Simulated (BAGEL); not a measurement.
**B3LYP/6-31G(d) (density fitting with cc-pvqz-jkfit, spherical functions) run of Si2H4OF2 (SMILES O[SiH](F)[SiH2]F)**

What is the energy change on altering one bond length of Si2H4OF2 at B3LYP/6-31G* (density fitting with cc-pvqz-jkfit, spherical functions)? 

The calculation is run with BAGEL 1.2.2.

## Step 1: The molecule

The species is Si2H4OF2 (9 atoms), meant as a singlet with charge 0. SMILES: `O[SiH](F)[SiH2]F`. The shape is that of a PBE0-D4/def2-TZVP optimisation. This is one conformer, not always the lowest.

Bond lengths: O1–Si2 1.634 Å, Si2–F3 1.601 Å, Si2–Si4 2.358 Å, Si4–F5 1.612 Å, O1–H6 0.959 Å, Si2–H7 1.480 Å, Si4–H8 1.485 Å, Si4–H9 1.487 Å. Some angles: O1–Si2–F3 110.8°, O1–Si2–Si4 109.5°, F3–Si2–Si4 107.8°, Si2–Si4–F5 106.0°, O1–Si2–H7 106.2°, F3–Si2–H7 107.1°, Si4–Si2–H7 115.4°, Si2–O1–H6 118.4°, Si2–Si4–H8 114.0°, Si2–Si4–H9 111.6°.

## Step 2: The energy at B3LYP/6-31G(d) (density fitting with cc-pvqz-jkfit, spherical functions)

dft.json reads:

```json
{ "bagel": [

{
  "title": "molecule",
  "basis": "6-31gs.json",
  "df_basis": "cc-pvqz-jkfit",
  "angstrom": true,
  "geometry": [
    { "atom": "O", "xyz": [    0.844300,    1.766700,   -0.485000 ] },
    { "atom": "Si", "xyz": [    0.969400,    0.137800,   -0.453100 ] },
    { "atom": "F", "xyz": [    0.986700,   -0.459700,   -1.938500 ] },
    { "atom": "Si", "xyz": [   -0.894000,   -0.772400,    0.668300 ] },
    { "atom": "F", "xyz": [   -2.133900,    0.202600,    0.333800 ] },
    { "atom": "H", "xyz": [   -0.014200,    2.154900,   -0.665100 ] },
    { "atom": "H", "xyz": [    2.284600,   -0.163900,    0.153800 ] },
    { "atom": "H", "xyz": [   -1.253000,   -2.143900,    0.226600 ] },
    { "atom": "H", "xyz": [   -0.701500,   -0.768300,    2.142300 ] }
  ]
},
{ "title": "ks", "xc_func": "b3lyp", "charge": 0 },
{ "title": "print", "file": "orbitals.molden", "orbitals": true }

]}
```

The basis set 6-31G* is read from a file made from the Basis Set Exchange's data (not shown).

Started as:

```sh
BAGEL_NUM_THREADS=1 BAGEL dft.json > dft.out
```

Log:

```text
* using 1 threads per process

  ===============================================================
  ===============================================================

  *** Geometry ***

  { "atom" : "O", "xyz" : [      1.595496,      3.338579,     -0.916517 ] },
  { "atom" : "Si", "xyz" : [      1.831901,      0.260404,     -0.856235 ] },
  { "atom" : "F", "xyz" : [      1.864593,     -0.868707,     -3.663234 ] },
  { "atom" : "Si", "xyz" : [     -1.689415,     -1.459624,      1.262904 ] },
  { "atom" : "F", "xyz" : [     -4.032487,      0.382859,      0.630791 ] },
  { "atom" : "H", "xyz" : [     -0.026834,      4.072171,     -1.256857 ] },
  { "atom" : "H", "xyz" : [      4.317268,     -0.309726,      0.290640 ] },
  { "atom" : "H", "xyz" : [     -2.367827,     -4.051384,      0.428212 ] },
  { "atom" : "H", "xyz" : [     -1.325643,     -1.451877,      4.048360 ] },

  Number of auxiliary basis functions:      818

  Since a DF basis is specified, we compute 2- and 3-index integrals:
    o Being stored without compression. Storage requirement is 0.048 GB

  Number of basis functions:       86
  Number of electrons      :       58

    * METHOD: MOLECULE                             1.07

  *** Kohn-Sham DFT ***

    * Removing 16554 points whose weight is below 1.00e-10
    * Grid points: 117600

  === Nuclear Repulsion ===
   307.6913627647

       - DIIS with orbital gradients will be used.

  === KS iteration (b3lyp / 6-31gs.json) ===
      0       -826.12312342          0.12420076           0.76
      1       -801.08176228          0.14390491           0.72
      2       -817.63633978          0.15872330           0.71
      3       -848.81827635          0.09157773           0.70
      4       -854.67793637          0.04941759           0.72
      5       -856.22258142          0.01829290           0.71
      6       -856.35873262          0.01048757           0.72
      7       -856.42864233          0.00412336           0.71
      8       -856.43600026          0.00181386           0.70
      9       -856.43772181          0.00041188           0.71
     10       -856.43779713          0.00016883           0.71
     11       -856.43781132          0.00001807           0.71
     12       -856.43781148          0.00001055           0.71
     13       -856.43781155          0.00000193           0.71
     14       -856.43781155          0.00000053           0.71
     15       -856.43781155          0.00000037           0.71
     16       -856.43781155          0.00000005           0.74
     17       -856.43781155          0.00000002           0.71
     18       -856.43781155          0.00000001           0.71
    * SCF iteration converged.

    * Permanent dipole moment:
           (    0.137325,     0.100879,    -0.375524) a.u.

    * METHOD: KS                                  14.60

    * METHOD: PRINT                                0.02

  ===============================================================
```

Wall time 16 s (1 thread of Intel Xeon Platinum 8259CL at 2.50GHz (Skylake/Cascade Lake), shared host); peak memory 0.53 GiB.

## Step 3: The distorted shape, same level

input.json reads:

```json
{ "bagel" : [

{
  "title" : "molecule",
  "basis" : "6-31gs.json",
  "df_basis" : "cc-pvqz-jkfit",
  "angstrom" : true,
  "geometry" : [
    { "atom" : "O", "xyz" : [    0.647016,    1.811956,   -0.576037 ] },
    { "atom" : "Si", "xyz" : [    0.772116,    0.183056,   -0.544137 ] },
    { "atom" : "F", "xyz" : [    0.789416,   -0.414444,   -2.029537 ] },
    { "atom" : "Si", "xyz" : [   -1.091284,   -0.727144,    0.577263 ] },
    { "atom" : "F", "xyz" : [   -2.331184,    0.247856,    0.242763 ] },
    { "atom" : "H", "xyz" : [   -0.211484,    2.200156,   -0.756137 ] },
    { "atom" : "H", "xyz" : [    2.284600,   -0.163900,    0.153800 ] },
    { "atom" : "H", "xyz" : [   -1.450284,   -2.098644,    0.135563 ] },
    { "atom" : "H", "xyz" : [   -0.898784,   -0.723044,    2.051263 ] }
  ]
},
{
  "title" : "ks",
  "xc_func" : "b3lyp"
},
{
  "title" : "print",
  "file" : "orbitals.molden",
  "orbitals" : true
}

]}
```

The basis set 6-31G* is read from a file made from the Basis Set Exchange's data (not shown).

Started as:

```sh
BAGEL_NUM_THREADS=1 BAGEL input.json > input.out
```

Log:

```text
* using 1 threads per process

  ===============================================================
  ===============================================================

  *** Geometry ***

  { "atom" : "O", "xyz" : [      1.222683,      3.424101,     -1.088552 ] },
  { "atom" : "Si", "xyz" : [      1.459088,      0.345926,     -1.028270 ] },
  { "atom" : "F", "xyz" : [      1.491780,     -0.783186,     -3.835269 ] },
  { "atom" : "Si", "xyz" : [     -2.062228,     -1.374103,      1.090869 ] },
  { "atom" : "F", "xyz" : [     -4.405299,      0.468380,      0.458756 ] },
  { "atom" : "H", "xyz" : [     -0.399647,      4.157692,     -1.428892 ] },
  { "atom" : "H", "xyz" : [      4.317268,     -0.309726,      0.290640 ] },
  { "atom" : "H", "xyz" : [     -2.740640,     -3.965862,      0.256177 ] },
  { "atom" : "H", "xyz" : [     -1.698456,     -1.366355,      3.876325 ] },

  Number of auxiliary basis functions:      818

  Since a DF basis is specified, we compute 2- and 3-index integrals:
    o Being stored without compression. Storage requirement is 0.048 GB

  Number of basis functions:       86
  Number of electrons      :       58

    * METHOD: MOLECULE                             1.24

  *** Kohn-Sham DFT ***

    * Removing 16369 points whose weight is below 1.00e-10
    * Grid points: 117785

  === Nuclear Repulsion ===
   306.6216874739

       - DIIS with orbital gradients will be used.

  === KS iteration (b3lyp / 6-31gs.json) ===
      0       -826.14976350          0.12393906           0.78
      1       -800.76465490          0.15078362           0.75
      2       -818.99627588          0.15386455           0.76
      3       -850.33671648          0.08046225           0.76
      4       -855.73062070          0.03140970           0.75
      5       -856.32786328          0.01306506           0.78
      6       -856.37870245          0.00919613           0.74
      7       -856.42476368          0.00116602           0.73
      8       -856.42562895          0.00020336           0.77
      9       -856.42565802          0.00010007           0.79
     10       -856.42566285          0.00003491           0.80
     11       -856.42566346          0.00000689           0.75
     12       -856.42566349          0.00000239           0.79
     13       -856.42566349          0.00000100           0.76
     14       -856.42566349          0.00000027           0.73
     15       -856.42566349          0.00000007           0.74
     16       -856.42566349          0.00000004           0.73
     17       -856.42566349          0.00000002           0.72
     18       -856.42566349          0.00000000           0.73
    * SCF iteration converged.

    * Permanent dipole moment:
           (    0.301263,     0.082140,    -0.331997) a.u.

    * METHOD: KS                                  15.38

    * METHOD: PRINT                                0.02

  ===============================================================
```

It took 17 s on 1 thread of Intel Xeon Platinum 8259CL at 2.50GHz (Skylake/Cascade Lake), shared host; peak memory 0.53 GiB.

## Step 4: What came out

Level: B3LYP/6-31G* (density fitting with cc-pvqz-jkfit, spherical functions).

| quantity | value |
| --- | --- |
| first shape: total energy | -856.43781 Eh |
| first shape: dipole moment | 1.05 D |
| first shape: HOMO energy | -7.81 eV |
| first shape: LUMO energy | -0.88 eV |
| first shape: HOMO–LUMO gap | 6.93 eV |
| distorted shape: total energy | -856.42566 Eh |
| distorted shape: dipole moment | 1.16 D |
| distorted shape: HOMO energy | -7.81 eV |
| distorted shape: LUMO energy | -0.95 eV |
| distorted shape: HOMO–LUMO gap | 6.86 eV |
| energy change with the Si2–H7 bond stretched from 1.480 to 1.702 Å | 0.331 eV |

With the Si2–H7 bond stretched from 1.480 to 1.702 Å the energy rises by 0.33 eV (7.6 kcal/mol). The first shape isn't relaxed at this level, so the change isn't measured from a minimum.
